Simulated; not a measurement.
# AcNiGe (BaPtSb type): how the settings move a single-point run

Aim: see which settings change the result for AcNiGe (BaPtSb type), by how much, and at what cost.

Program: an electronic-structure code. Level of theory: reference: DFT PBEsol, scalar-relativistic, plane waves, PAW. These are calculated values, not measurements.

1 further run of the same task is left out (it didn't finish).

**1. The structure to begin with**

It takes space group P-6m2 (No. 187, hexagonal). Conventional cell: a = 4.145 Å, b = 4.145 Å, c = 4.475 Å, α = 90.00°, β = 90.00°, γ = 120.00°. Ac (site symmetry -6m2) is surrounded by 6 Ni at 3.28 Å and 6 Ge at 3.28 Å. Ni (site symmetry -6m2) has 3 Ge at 2.39 Å as nearest neighbours. Ge (site symmetry -6m2) has 3 Ni at 2.39 Å as nearest neighbours.

Coordinates:

```
Ac Ni Ge
1.0
     4.14503    0.00000    0.00000
    -2.07252    3.58970    0.00000
     0.00000    0.00000    4.47547
Ac Ni Ge
1 1 1
Direct
  0.00000 0.00000 0.00000
  0.66667 0.33333 0.50000
  0.33333 0.66667 0.50000
```

**2. Reference**

The input, input.yaml:

```yaml
crystal:
  lattice:
    - [4.145031889, 0.0, 0.0]
    - [-2.0725159445, 3.5897029154, 0.0]
    - [0.0, 0.0, 4.4754727766]
  atoms:
    - { symbol: Ac, position: [0.0, 0.0, 0.0] }
    - { symbol: Ni, position: [0.6666666667, 0.3333333333, 0.5], spin: 0.05 }
    - { symbol: Ge, position: [0.3333333333, 0.6666666667, 0.5] }
basis:
  ecutwfc: 600
  ecutrho_ratio: 5
kpoints:
  mp_grid: { grid: [8, 8, 8] }
  band_path:
    path:
      - [[0.0, 0.0, 0.0], [0.5, 0.0, 0.0], [0.33333333, 0.33333333, 0.0], [0.0, 0.0, 0.0], [0.0, 0.0, 0.5], [0.5, 0.0, 0.5], [0.33333333, 0.33333333, 0.5], [0.0, 0.0, 0.5]]
      - [[0.5, 0.0, 0.5], [0.5, 0.0, 0.0]]
      - [[0.33333333, 0.33333333, 0.5], [0.33333333, 0.33333333, 0.0]]
    npoints: 14
hamiltonian:
  xc: pbesol
scf:
  occupations: { method: gaussian, width: 0.05 }
  lower_state_search: "off"
  n_extra_bands: 16
output:
  forces: true
  stress: true
  eigenvalues: true
  populations: true
  hubbard: { sites: [{ species: Ac, l: f }] }
  dos: { projected: true, de: 0.02, nscf_kmesh: { grid: [12, 12, 12] } }
  bader: false
  write_density: true
  write_potential: true
  elf: true
  volumetric_format: npy
magnetization:
  spin_polarized: true
checkpoint:
  read: start.run
  write: ck
  compress: false
  write_wavefunctions: false
  write_every: 100000
```

Command:

```
> dft run input.yaml --threads 4 --pin off --max-ram 4096MiB --backend cpu --events-out ev --progress --plain --runs-dir out
```

Excerpt of the output:

```text
[...]
Basis set: ecut = 600 eV, 2207 PW (Γ), exchange–correlation on 80×80×80 points (8 copies of the dense FFT grid, shifted against one another)
[...]
Magnetic group: BNS 187.209 (UNI 1439), of the structure as read, at distance tolerance 4.1e-5 Å
k-points: 50 of 512 (time reversal used)
[...]
SCF iter   1: F=—  HF=-25918.797305 eV  |F-HF|=—  |Δ(HF+E_count)|=         —  Δρ=3.14e-7 (↑3.14e-7 ↓3.05e-7)  dr2=1.42e-10  dr2_m=9.72e-14  M=0.000 μB ∫|m|=0.000 μB  β_m=0.30  ethr=2.91e-7  ⟨swp⟩=4.0  Hψ=36234  notcnv=0
[...]
preconditioner: auto → Kerker (q_TF=auto, 2.626 Å⁻¹)  [metal: Δε(μ)=0.030 eV  Ē_g=17.069 eV  σ=0.050 eV  W_gap=0.31  n_scr=20 (ndim 8)  ℏωp=26.1 eV  f_vac=0.000  D(μ)=3.79/eV (n_scr^D=28)]
[...]
SCF iter   2: F=—  HF=-25918.797309 eV  |F-HF|=—  |Δ(HF+E_count)|=   4.25e-6  Δρ=3.64e-7 (↑3.64e-7 ↓3.60e-7)  dr2=2.70e-10  dr2_m=2.48e-15  M=0.000 μB ∫|m|=0.000 μB  β_m=0.30  ethr=1.00e-12  ⟨swp⟩=14.2  Hψ=34199  notcnv=0
SCF iter   3: F=-25918.797309 eV  HF=-25918.797309 eV  |F-HF|=7.28e-12  |Δ(HF+E_count)|=  1.46e-11  Δρ=6.85e-8 (↑6.85e-8 ↓6.74e-8)  dr2=8.61e-12  dr2_m=2.12e-15  M=0.000 μB ∫|m|=0.000 μB  ethr=1.00e-12  ⟨swp⟩=5.0  Hψ=17231  notcnv=0
[...]
SCF converged after 3 iterations
Magnetization: 0.0000 μB (26.5000 up, 26.5000 down)
[...]
Free energy (F): -25918.797309 eV
[...]
E sigma→0 (E₀):  -25918.794938 eV
[...]
Fermi energy:    14.210104 eV
[...]
  P = ⅓ Tr σ = -0.1065 GPa (-1.065 kbar)
[...]
```

Run time: 23 s. Hardware: 4 threads of Intel Xeon 6975P-C (Granite Rapids), shared host; peak memory 1.2 GiB.

**3. Changed: preconditioner kerker_dos, lower_state_search left out**

The input, input.yaml:

```yaml
crystal:
  lattice:
    - [4.145031889017, 0.0, 0.0]
    - [-2.072515944508, 3.589702915385, 0.0]
    - [0.0, 0.0, 4.4754727766]
  atoms:
    - { symbol: Ac, position: [0.0, 0.0, 0.0] }
    - { symbol: Ni, position: [0.6666666666667, 0.3333333333333, 0.5], spin: 0.8 }
    - { symbol: Ge, position: [0.3333333333333, 0.6666666666667, 0.5] }
basis:
  ecutwfc: 600
  ecutrho_ratio: 5
kpoints:
  mp_grid: { grid: [8, 8, 8] }
hamiltonian:
  xc: pbesol
scf:
  occupations: { method: gaussian, width: 0.05 }
  mixing: { preconditioner: kerker_dos }
output:
  forces: true
  stress: true
magnetization:
  spin_polarized: true
```

Command:

```
> dft run input.yaml --threads 4 --pin off --max-ram 4096MiB --backend cpu --events-out ev --progress --plain --runs-dir out
```

Standard output (excerpt; [...] marks lines left out):

```text
Warning: RAYON_NUM_THREADS=4 ignored (pool sized by the plan → 4); use --threads N
[...]
Pseudopotentials: kind: paw
Pseudopotential: Ac, paw, valence charge 21, recommended cutoff 590 eV (normal), Ac.paw
Pseudopotential: Ni, paw, valence charge 18, recommended cutoff 420 eV (normal), Ni.paw
Pseudopotential: Ge, paw, valence charge 14, recommended cutoff 420 eV (normal), Ge.paw
Functional definition: PBEsol
[...]
Crystal: 3 atoms, lattice volume = 66.592 Å³
Basis set: ecut = 600 eV, 2207 PW (Γ), exchange–correlation on 80×80×80 points (8 copies of the dense FFT grid, shifted against one another)
Bands: 33, of which v1, the nominal top of the filled ones, is band 27 counted from 1 (26 counted from 0)
Symmetry: 12 space group operations
Space group: P-6m2 (ITA 187), of the structure as read, at distance tolerance 4.1e-5 Å
Magnetic group: BNS 187.209 (UNI 1439), of the structure as read, at distance tolerance 4.1e-5 Å
k-points: 50 of 512 (time reversal used)
[...]
Starting moments: Σ|m| = 0.8 μB on 1 of 3 sites
[...]
spin=Collinear: DOS-adaptive Kerker preconditioning applied to the charge; magnetization (m = ρ↑ − ρ↓) channel mixes plain (no charge-response kernel on spin).
SCF iter   1: F=—  HF=-25920.134980 eV  |F-HF|=—  |Δ(HF+E_count)|=         —  Δρ=9.12e-2 (↑9.12e-2 ↓5.00e-2)  dr2=9.67e0  dr2_m=2.87e-1  M=0.430 μB ∫|m|=0.462 μB  β_m=0.30  ethr=3.10e-3  ⟨swp⟩=9.7  Hψ=16686  notcnv=0  defer=8
[...]
SCF iter  17: F=-25918.797309 eV  HF=-25918.797309 eV  |F-HF|=2.40e-10  |Δ(HF+E_count)|=   1.26e-9  Δρ=4.44e-7 (↑3.22e-7 ↓4.44e-7)  dr2=3.34e-10  dr2_m=3.66e-12  M=-0.000 μB ∫|m|=0.000 μB  ethr=1.56e-11  ⟨swp⟩=2.0  Hψ=9531  notcnv=0
[...]
WARN: the starting moments were not kept: the SCF closed with an absolute magnetisation of 7.9e-6 μB, where they sum to 0.8 μB in size (1 site). That is at most 0.1 of that sum. Measured as dr2_m measures the in/out step, that magnetisation stands 3.1e-11 eV from none, at or under the [...]
SCF converged after 17 iterations
Magnetization: -0.0000 μB (26.5000 up, 26.5000 down)
Absolute magnetization: 0.0000 μB (∫|ρ↑−ρ↓|, with the PAW one-centre terms)
Spin contamination: 0.0000 ħ² per cell (⟨S²⟩ above its minimum at these occupations)
Per-site moments (μB) at R_I (Å): [(-5.229517473053828e-7, 1.3515001208336832), (-3.410037933392997e-6, 0.9871683017309193), (-8.81998709317572e-7, 0.9871683017309193)]
Free energy (F): -25918.797309 eV
[...]
E sigma→0 (E₀):  -25918.794938 eV
Entropy (-TS):   -0.004742 eV (-1.581 meV/atom)
Fermi energy:    14.210106 eV
[...]
--- Forces (eV/Å), atoms counted from 1 ---
  atom   1  Ac     0.00000000     0.00000000     0.00000000
  atom   2  Ni     0.00000000    -0.00000000     0.00000000
  atom   3  Ge     0.00000000    -0.00000000     0.00000000
[...]
--- Stress (GPa, compression-positive) ---
       -0.126602       0.000000       0.000000
        0.000000      -0.126602       0.000000
        0.000000       0.000000      -0.066444
  P = ⅓ Tr σ = -0.1065 GPa (-1.065 kbar)
```

Run time: 8.1 s. Hardware: 4 threads of Intel Xeon 6975P-C (Granite Rapids), shared host; peak memory 0.81 GiB.

The changed input (mixing and search for lower states) leaves the energy the same to the digits printed.

**4. Changed: basis.precision f64, eigensolver.kind davidson, accuracy high, lower_state_search left out**

The input, input.yaml:

```yaml
crystal:
  lattice:
    - [4.145031889017, 0.0, 0.0]
    - [-2.072515944508, 3.589702915385, 0.0]
    - [0.0, 0.0, 4.4754727766]
  atoms:
    - { symbol: Ac, position: [0.0, 0.0, 0.0] }
    - { symbol: Ni, position: [0.6666666666667, 0.3333333333333, 0.5], spin: 0.8 }
    - { symbol: Ge, position: [0.3333333333333, 0.6666666666667, 0.5] }
basis:
  ecutwfc: 600
  ecutrho_ratio: 5
  precision: f64
kpoints:
  mp_grid: { grid: [8, 8, 8] }
hamiltonian:
  xc: pbesol
scf:
  occupations: { method: gaussian, width: 0.05 }
  eigensolver: { kind: davidson }
output:
  forces: true
  stress: true
magnetization:
  spin_polarized: true
accuracy: high
```

Command:

```
> dft run input.yaml --threads 4 --pin off --max-ram 4096MiB --backend cpu --events-out ev --progress --plain --runs-dir out
```

Standard output (excerpt; [...] marks lines left out):

```text
Warning: RAYON_NUM_THREADS=4 ignored (pool sized by the plan → 4); use --threads N
[...]
[... 5 set-up lines as earlier in the session ...]
[...]
Crystal: 3 atoms, lattice volume = 66.592 Å³
Basis set: ecut = 600 eV, 2207 PW (Γ), exchange–correlation on 90×90×90 points (8 copies of the dense FFT grid, shifted against one another)
Bands: 33, of which v1, the nominal top of the filled ones, is band 27 counted from 1 (26 counted from 0)
[... 2 set-up lines as earlier in the session ...]
Magnetic group: BNS 187.209 (UNI 1439), of the structure as read, at distance tolerance 4.1e-5 Å
k-points: 50 of 512 (time reversal used)
[...]
Starting moments: Σ|m| = 0.8 μB on 1 of 3 sites
[...]
WARN: the starting moments were not kept: the SCF closed with an absolute magnetisation of 6.7e-7 μB, where they sum to 0.8 μB in size (1 site). That is at most 0.1 of that sum. Measured as dr2_m measures the in/out step, that magnetisation stands 2.4e-14 eV from none, at or under the [...]
SCF converged after 19 iterations
Magnetization: -0.0000 μB (26.5000 up, 26.5000 down)
Absolute magnetization: 0.0000 μB (∫|ρ↑−ρ↓|, with the PAW one-centre terms)
Spin contamination: 0.0000 ħ² per cell (⟨S²⟩ above its minimum at these occupations)
Per-site moments (μB) at R_I (Å): [(-2.1950036952564577e-7, 1.3515001208336832), (-3.341439923298384e-8, 0.9871683017309193), (-1.7506653119808665e-9, 0.9871683017309193)]
Free energy (F): -25918.797309 eV
[...]
E sigma→0 (E₀):  -25918.794938 eV
Entropy (-TS):   -0.004742 eV (-1.581 meV/atom)
Fermi energy:    14.210104 eV
[...]
--- Forces (eV/Å), atoms counted from 1 ---
  atom   1  Ac     0.00000000     0.00000000     0.00000000
  atom   2  Ni     0.00000000    -0.00000000     0.00000000
  atom   3  Ge    -0.00000000    -0.00000000     0.00000000
[...]
--- Stress (GPa, compression-positive) ---
       -0.126575       0.000000       0.000000
       -0.000000      -0.126575       0.000000
        0.000000       0.000000      -0.066406
  P = ⅓ Tr σ = -0.1065 GPa (-1.065 kbar)
```

Run time: 12 s. Hardware: 4 threads of Intel Xeon 6975P-C (Granite Rapids), shared host; peak memory 0.76 GiB.

The changed input (arithmetic precision, solver, accuracy level and search for lower states) leaves the energy the same to the digits printed.

**5. All runs together**

```
                                                                                          run     ending  energy change  pressure (GPa)  gap (eV)  force (eV/Å)  cycles   time
                                                                                    reference  converged              0            -0.1      0.00          0.00       -   23 s
                                    1: preconditioner kerker_dos, lower_state_search left out  converged   0.0 meV/atom            -0.1      0.00          0.00      17  8.1 s
2: basis.precision f64, eigensolver.kind davidson, accuracy high, lower_state_search left out  converged   0.0 meV/atom            -0.1      0.00          0.00      19   12 s
```

Times don't compare one to one where runs were asked for different outputs or read a saved state (see the inputs); cycles may leave out searches for a lower state.

Residual by cycle in the longest SCF loop of each run; runs are numbered as in the table. The quantity is the density residual dr2, in eV.

```
cycle  reference    run 1    run 2
    1    1.4e-10     9.67     9.37
    3    8.6e-12    0.271    0.275
    4          -    0.665    0.375
    6          -   0.0406   0.0336
    8          -   5.3e-4  0.00224
    9          -   8.0e-4   2.3e-5
   11          -   2.3e-6   1.1e-5
   12          -   2.1e-6   7.5e-8
   14          -   2.2e-7   3.1e-8
   16          -   8.3e-9  2.7e-10
   17          -  3.3e-10  3.9e-10
   19          -        -  1.1e-12
```

**Reading.** Of the converged runs whose energies compare with the reference's, none moves it noticeably.
